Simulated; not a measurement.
**CH5GeNSe: rigid scan of one bond length in Python**

The task is a rigid scan of one bond length, for CH5GeNSe. SMILES: C1[NH][GeH2][Se]1.

Program: an electronic-structure code through its Python package. Level of theory: PBE0/def2-SVP. These are calculated values, not measurements.

## (1) Starting point

Bond lengths: C1–N2 1.409 Å, N2–Ge3 1.855 Å, C1–Se4 1.923 Å, Ge3–Se4 2.210 Å, C1–H5 1.143 Å, C1–H6 1.169 Å, N2–H7 1.067 Å, Ge3–H8 1.544 Å, Ge3–H9 1.614 Å. Angles (14 of 16 angles, heavy atoms first): C1–N2–Ge3 97.6°, N2–C1–Se4 106.8°, N2–Ge3–Se4 82.5°, C1–Se4–Ge3 73.1°, C1–N2–H7 110.0°, Ge3–N2–H7 107.4°, N2–C1–H5 112.8°, N2–C1–H6 113.5°, Se4–C1–H5 109.3°, Se4–C1–H6 108.4°, N2–Ge3–H8 110.2°, N2–Ge3–H9 110.4°, Se4–Ge3–H8 116.2°, Se4–Ge3–H9 113.6°.

No structure file is read: the coordinates are typed or built in the script.

## (2) The script

scan.py reads:

```python
# -*- coding: utf-8 -*-
import dft as az
import numpy as np

geometry_ang = [
    ("C", [-0.3606, 0.8313, -0.7429]),
    ("N", [0.8451, 0.2228, -0.341]),
    ("Ge", [0.1035, -1.1372, 0.6801]),
    ("Se", [-1.7853, -0.1424, 0.1065]),
    ("H", [-0.512, 0.8108, -1.8756]),
    ("H", [-0.4434, 1.9544, -0.4282]),
    ("H", [1.3749, 0.8671, 0.3237]),
    ("H", [0.3791, -2.5073, 0.0236]),
    ("H", [0.4873, -0.9459, 2.2366]),
]
molecule = az.Crystal.molecule()
for symbol, xyz in geometry_ang:
    molecule = molecule.atom(symbol, xyz)

symbols = [site.symbol for site in molecule.cartesian_sites]
start = np.array([site.position_ang for site in molecule.cartesian_sites])
axis = (start[8] - start[2]) / np.linalg.norm(start[8] - start[2])
moving = [8]
lengths, energies = [1.421, 1.485, 1.55, 1.614, 1.679, 1.744, 1.808, 1.905], []
for length in lengths:
    xyz = start.copy()
    xyz[moving] += (length - np.linalg.norm(start[8] - start[2])) * axis
    point = az.Crystal.molecule()
    for symbol, place in zip(symbols, xyz):
        point = point.atom(symbol, place.tolist())
    job = (
        point.calculation()
        .basis(gaussian="def2-SVP")
        .functional("pbe0")
    )
    report = job.run(threads=1).report
    energies.append(report["free_energy_ev"])
    print(f"r = {length:6.3f} A  E = {energies[-1]:.5f} eV  <S^2> = {abs(report['mean_field']['state']['spin_squared']):.3f}")

fit = np.polynomial.Polynomial.fit(lengths, np.array(energies) - min(energies), 4).convert()
roots = [r.real for r in fit.deriv().roots() if abs(r.imag) < 1e-9 and fit.deriv(2)(r.real) > 0]
r_e = min(roots, key=lambda r: abs(r - lengths[int(np.argmin(energies))]))
print(f"minimum of the fit at {r_e:.4f} A, force constant {fit.deriv(2)(r_e):.2f} eV/A^2")
```

## (3) The calls as engine input

The package turns the script's settings into the engine's input (first run):

```yaml
crystal:
  periodic: [false, false, false]
  atoms:
    - { symbol: C, position_ang: [-0.3606, 0.8313, -0.7429] }
    - { symbol: "N", position_ang: [0.8451, 0.2228, -0.341] }
    - { symbol: Ge, position_ang: [0.1035, -1.1372, 0.6801] }
    - { symbol: Se, position_ang: [-1.7853, -0.1424, 0.1065] }
    - { symbol: H, position_ang: [-0.512, 0.8108, -1.8756] }
    - { symbol: H, position_ang: [-0.4434, 1.9544, -0.4282] }
    - { symbol: H, position_ang: [1.3749, 0.8671, 0.3237] }
    - { symbol: H, position_ang: [0.3791, -2.5073, 0.0236] }
    - { symbol: H, position_ang: [0.4413023404813391, -0.9688269209638348, 2.050056599685264] }
basis:
  gaussian:
    orbitals: def2-SVP
hamiltonian:
  xc: pbe0
```

## (4) Launch

Run with:

```console
python scan.py
```

The log of the run:

```text
r =  1.421 A  E = -124440.79234 eV  <S^2> = 0.000
r =  1.485 A  E = -124440.91146 eV  <S^2> = 0.000
r =  1.550 A  E = -124440.94280 eV  <S^2> = 0.000
r =  1.614 A  E = -124440.90705 eV  <S^2> = 0.000
r =  1.679 A  E = -124440.82032 eV  <S^2> = 0.000
r =  1.744 A  E = -124440.69628 eV  <S^2> = 0.000
r =  1.808 A  E = -124440.54800 eV  <S^2> = 0.000
r =  1.905 A  E = -124440.29088 eV  <S^2> = 0.000
minimum of the fit at 1.5447 A, force constant 16.54 eV/A^2
```

Run time: 40 s. Hardware: 1 thread of Arm Neoverse V2, shared host; peak memory 0.36 GiB.

## (5) What changed from run to run

The engine's inputs for some of the other runs:

Run 2, against run 1:

```diff
@@ -12 +12 @@
-    - { symbol: H, position_ang: [0.4413023404813391, -0.9688269209638348, 2.050056599685264] }
+    - { symbol: H, position_ang: [0.4565165204889434, -0.961243615504078, 2.111757671029287] }
```

Run 3, against run 1:

```diff
@@ -12 +12 @@
-    - { symbol: H, position_ang: [0.4413023404813391, -0.9688269209638348, 2.050056599685264] }
+    - { symbol: H, position_ang: [0.4719684220591665, -0.9535418208965123, 2.1744228216130606] }
```

Run 8, against run 1:

```diff
@@ -12 +12 @@
-    - { symbol: H, position_ang: [0.4413023404813391, -0.9688269209638348, 2.050056599685264] }
+    - { symbol: H, position_ang: [0.5563595767888465, -0.9114781734244233, 2.516670951724439] }
```

## (6) The runs side by side

One row for each of the 8 runs:

| run | distance (Å) | energy from run 3 (eV) | SCF cycles | CPU time (s) |
| --- | --- | --- | --- | --- |
| 1 | 1.42 | 0.1505 | 17 | 5 |
| 2 | 1.49 | 0.0313 | 17 | 4.8 |
| 3 | 1.55 | 0.0000 | 17 | 5 |
| 4 | 1.61 | 0.0358 | 17 | 5 |
| 5 | 1.68 | 0.1225 | 17 | 4.9 |
| 6 | 1.74 | 0.2465 | 17 | 5 |
| 7 | 1.81 | 0.3948 | 17 | 5 |
| 8 | 1.91 | 0.6519 | 18 | 5.1 |

## (7) Summary of results

| quantity | value |
| --- | --- |
| bond length at the fit's minimum | 1.5447 Å |
| runs compared | 8 |
| range of energy | 0.652 eV |
| lowest point, distance (Å) | 1.55 |

What this shows: The curve has its lowest point inside the range, at 1.55. The ends stand 0.15 and 0.652 eV above it. The distance scanned is the script's pair 2, 8. Notes:
- The rest of the molecule is held rigid at a force-field or estimated start geometry, and the basis set is modest; single-reference methods fail as a bond breaks.
- The orbitals are restricted, so S² is zero by construction.
